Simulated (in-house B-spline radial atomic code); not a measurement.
# Bh²⁸⁺: ionisation energy by several methods

How far do functionals differ on the ionisation energy of Bh²⁸⁺? Each run solves Bh²⁸⁺ and then the next ion ([Xe] 4f14 5d10).

Program: in-house B-spline radial atomic code version 1. Level of theory: Dirac-Coulomb, several functionals; spherical all-electron atom at the radial basis limit. These are calculated values, not measurements, unless marked.

**1. What is computed**

- element: bohrium (Z = 107)
- charge: +28
- electrons: 79
- configuration: [Xe] 4f14 5d10 5f1
- nucleus: Fermi, rms radius 5.973 fm

Outer shells as boxes (Hund's rule):

[Xe] 4f14 5d10 5f1
```
[Xe] core
4f [↑↓][↑↓][↑↓][↑↓][↑↓][↑↓][↑↓]
5d [↑↓][↑↓][↑↓][↑↓][↑↓]
5f [↑ ][  ][  ][  ][  ][  ][  ]
```

The boxes only draw the filling; these runs are spin-restricted and spherical.

The configuration is taken from the isoelectronic series, and need not be the lowest at this charge.

**2. AM05, a GGA**

Settings, as recorded:

```ini
Z = 107
electrons = 79.0
configuration = [Xe] 4f14 5d10 5f1
hamiltonian = dirac
method = am05
spin_polarised = False
nucleus = fermi
rms_radius = 5.973322202599964
mass_number = 270
atomic_mass = 270.133366
speed_of_light = 137.035999084
```

The program writes no log. Results of the run, from its result record (rounded, main fields):

```text
{
  "status": "converged",
  "scf [iteration, energy, orbital gradient]": [
    [1, -41360.6394091, 4.29],
    [2, -41445.3871738, 1.83],
    [3, -41465.5304889, 0.49],
    [4, -41466.9934154, 0.134],
    [5, -41467.0803846, 0.0599],
    [6, -41467.1046589, 0.00637],
    [7, -41467.1048079, 9.4e-05],
    [8, -41467.1048079, 4e-06],
    [9, -41467.1048079, 5.39e-08]
  ],
  "energy [hartree]": {"total": -41467.1048079, "kinetic": 56499.2591998, "nuclear": -110089.097104, "coulomb": 12712.2038589, "xc": -589.47076311},
  "breit [hartree]": {"gaunt": 74.01323, "retardation": -7.594778, "frequency_dependence": -2.054263},
  "qed [hartree]": {"self_energy": 68.25538, "uehling": -22.21987, "wichmann_kroll": 1.363642},
  "recoil [hartree]": 0.04314601,
  "total_with_corrections [hartree]": -41355.2983237,
  "orbitals [hartree, bohr; first row names the columns]": [
    ["name", "occ", "eps", "<r>", "<r^2>", "<1/r>", "r_max", "density_at_nucleus", "small_component", "breit_shift", "self_energy", "hyperfine_A/g_I (MHz)"],
    ["1s1/2", 2.0, -6243.7357, 0.010706, 0.00016542, 166.01, 0.0059522, 7159000.0, 0.18305, 32.436, 24.71, 1036000000.0],
    ["2s1/2", 2.0, -1263.3839, 0.043967, 0.002369, 43.752, 0.037816, 1445100.0, 0.04465, 4.777, 4.6232, 191160000.0],
    ["2p1/2", 2.0, -1229.0167, 0.03456, 0.0015558, 44.086, 0.025393, 260850.0, 0.045142, 7.6544, 1.0858, 71656000.0],
    ["2p3/2", 4.0, -921.05808, 0.047064, 0.0027057, 27.21, 0.036527, "-", 0.035225, 4.2438, 0.58238, 2683200.0],
    ["3s1/2", 2.0, -354.54127, 0.11574, 0.015517, 15.526, 0.10812, 355400.0, 0.015637, 1.1952, 1.0958, 46339000.0],
    ["3p1/2", 2.0, -338.00652, 0.10743, 0.01364, 15.516, 0.098782, 72356.0, 0.015686, 1.7852, 0.30184, 18206000.0],
    ["3p3/2", 4.0, -264.27536, 0.12968, 0.019599, 11.022, 0.12046, "-", 0.012744, 1.0231, 0.17485, 683350.0],
    ["3d3/2", 4.0, -238.29912, 0.1108, 0.014418, 10.925, 0.091403, "-", 0.012645, 0.92766, 0.0050865, 364720.0],
    ["3d5/2", 6.0, -224.97935, 0.117, 0.015949, 10.191, 0.096842, "-", 0.011997, 0.71733, 0.030753, 129560.0],
    ["4s1/2", 2.0, -118.02237, 0.24807, 0.069705, 6.6625, 0.23899, 103230.0, 0.0060478, 0.36134, 0.31575, 13411000.0],
    ["4p1/2", 2.0, -110.08988, 0.24383, 0.067934, 6.577, 0.23338, 21173.0, 0.0059691, 0.51366, 0.084942, 5223100.0],
    ["4p3/2", 4.0, -89.287381, 0.28474, 0.092128, 5.039, 0.27334, "-", 0.004834, 0.2839, 0.049204, 195410.0],
    ["4d3/2", 4.0, -76.859397, 0.27634, 0.087928, 4.8765, 0.25919, "-", 0.0046172, 0.23923, 0.0025924, 98607.0],
    ["4d5/2", 6.0, -73.321048, 0.28745, 0.094901, 4.6153, 0.26975, "-", 0.0043734, 0.18279, 0.0090692, 34841.0],
    ["5s1/2", 2.0, -48.429866, 0.48474, 0.26253, 3.1485, 0.47451, 31778.0, 0.0023441, 0.11437, 0.09698, 4124000.0],
    ["5p1/2", 2.0, -44.90828, 0.49218, 0.27171, 3.0567, 0.47943, 6365.7, 0.0022535, 0.15426, 0.025278, 1561600.0],
    ["5p3/2", 4.0, -38.644271, 0.56158, 0.35276, 2.4919, 0.55018, "-", 0.0018604, 0.085007, 0.015036, 59962.0],
    ["4f5/2", 6.0, -57.036523, 0.26648, 0.081951, 4.4035, 0.22124, "-", 0.0040365, 0.13323, -0.0017517, 18994.0],
    ["4f7/2", 8.0, -56.004837, 0.27164, 0.084992, 4.3062, 0.2257, "-", 0.0039361, 0.10654, 0.0014741, 9927.3],
    ["5d3/2", 4.0, -33.325126, 0.58339, 0.38325, 2.3355, 0.56564, "-", 0.0016841, 0.065738, 0.00083407, 28276.0],
    ["5d5/2", 6.0, -32.310166, 0.60163, 0.40719, 2.2412, 0.58449, "-", 0.001609, 0.050249, 0.002687, 10086.0],
    ["5f5/2", 0.42857, -25.812187, 0.64048, 0.46567, 2.0118, 0.60861, "-", 0.0013406, 0.030641, -0.00043126, 4804.7],
    ["5f7/2", 0.57143, -25.551891, 0.64842, 0.47699, 1.9812, 0.61698, "-", 0.0013159, 0.023535, 0.00038399, 2529.3]
  ],
  "sum_r [bohr^k]": {"-1": 1029.428, "1": 21.99033, "2": 9.973418},
  "density_at_nucleus [bohr^-3]": 18910480.0,
  "ionisation_energy [hartree]": 26.3095097,
  "ionisation_energy_with_corrections [hartree]": 26.3116037
}
```

Run time: 2.6 s. Hardware: 1 thread, shared host.

The run also solves the next ion with the same method; the record keeps the difference, ionisation_energy.

**3. LDA (PW92)**

The settings differ from step 2 so:

```diff
@@ -4,3 +4,3 @@
 hamiltonian = dirac
-method = am05
+method = lda,pw
 spin_polarised = False
```

Result record:

```text
{
  "status": "converged",
  "iterations": 9,
  "energy [hartree]": {"total": -41465.5460534, "kinetic": 56492.3776014, "nuclear": -110081.849686, "coulomb": 12711.8157866, "xc": -587.889755686},
  "breit [hartree]": {"gaunt": 74.01198, "retardation": -7.595578, "frequency_dependence": -2.054428},
  "qed [hartree]": {"self_energy": 68.2286, "uehling": -22.20794, "wichmann_kroll": 1.36319},
  "recoil [hartree]": 0.04313987,
  "total_with_corrections [hartree]": -41353.7570868,
  "orbitals [hartree, bohr; first row names the columns]": [
    ["name", "occ", "eps", "<r>"],
    ["1s1/2", 2.0, -6243.4585, 0.010707],
    ["2s1/2", 2.0, -1263.3189, 0.04397],
    ["2p1/2", 2.0, -1229.111, 0.034558],
    ["2p3/2", 4.0, -921.11565, 0.047063],
    ["3s1/2", 2.0, -354.52818, 0.11575],
    ["3p1/2", 2.0, -338.03381, 0.10743],
    ["3p3/2", 4.0, -264.29645, 0.12968],
    ["3d3/2", 4.0, -238.31738, 0.11079],
    ["3d5/2", 6.0, -224.99646, 0.117],
    ["4s1/2", 2.0, -118.01984, 0.24809],
    ["4p1/2", 2.0, -110.10109, 0.24383],
    ["4p3/2", 4.0, -89.296206, 0.28476],
    ["4d3/2", 4.0, -76.869604, 0.27635],
    ["4d5/2", 6.0, -73.331195, 0.28747],
    ["5s1/2", 2.0, -48.435093, 0.48461],
    ["5p1/2", 2.0, -44.917086, 0.49202],
    ["5p3/2", 4.0, -38.643557, 0.56165],
    ["4f5/2", 6.0, -57.047856, 0.26649],
    ["4f7/2", 8.0, -56.016133, 0.27165],
    ["5d3/2", 4.0, -33.327125, 0.58358],
    ["5d5/2", 6.0, -32.311768, 0.60193],
    ["5f5/2", 0.42857, -25.81972, 0.64106],
    ["5f7/2", 0.57143, -25.559742, 0.64905]
  ],
  "sum_r [bohr^k]": {"-1": 1029.359, "1": 21.99358, "2": 9.978725},
  "ionisation_energy [hartree]": 26.317286,
  "ionisation_energy_with_corrections [hartree]": 26.3193352
}
```

It took 3 s on 1 thread, shared host.

**4. Results**

| method | rung | total energy (hartree) | ΔSCF (eV) | with Breit, QED, recoil (eV) | −ε highest (eV) |
| --- | --- | --- | --- | --- | --- |
| LDA (PW92) | LDA | -41465.5461 | 716.13 | 716.19 | 695.52 (5f7/2) |
| AM05 | GGA | -41467.1048 | 715.92 | 715.98 | 695.30 (5f7/2) |

**Reading.** For the ionisation energy the methods span 0.21 eV, from AM05 (715.98 eV) to LDA (PW92) (716.19 eV), which is 0.029 % of the mean. No tabulated value is at hand. 

Members of this set that are not shown: 2 used exact exchange with fractional occupations of an open shell, which is unsound here.

What each method cost (CPU seconds, one thread, shared host; runs marked * also made radial tables):

| method | CPU time |
| --- | --- |
| AM05 | 2.6 s |
| LDA (PW92) | 3 s |
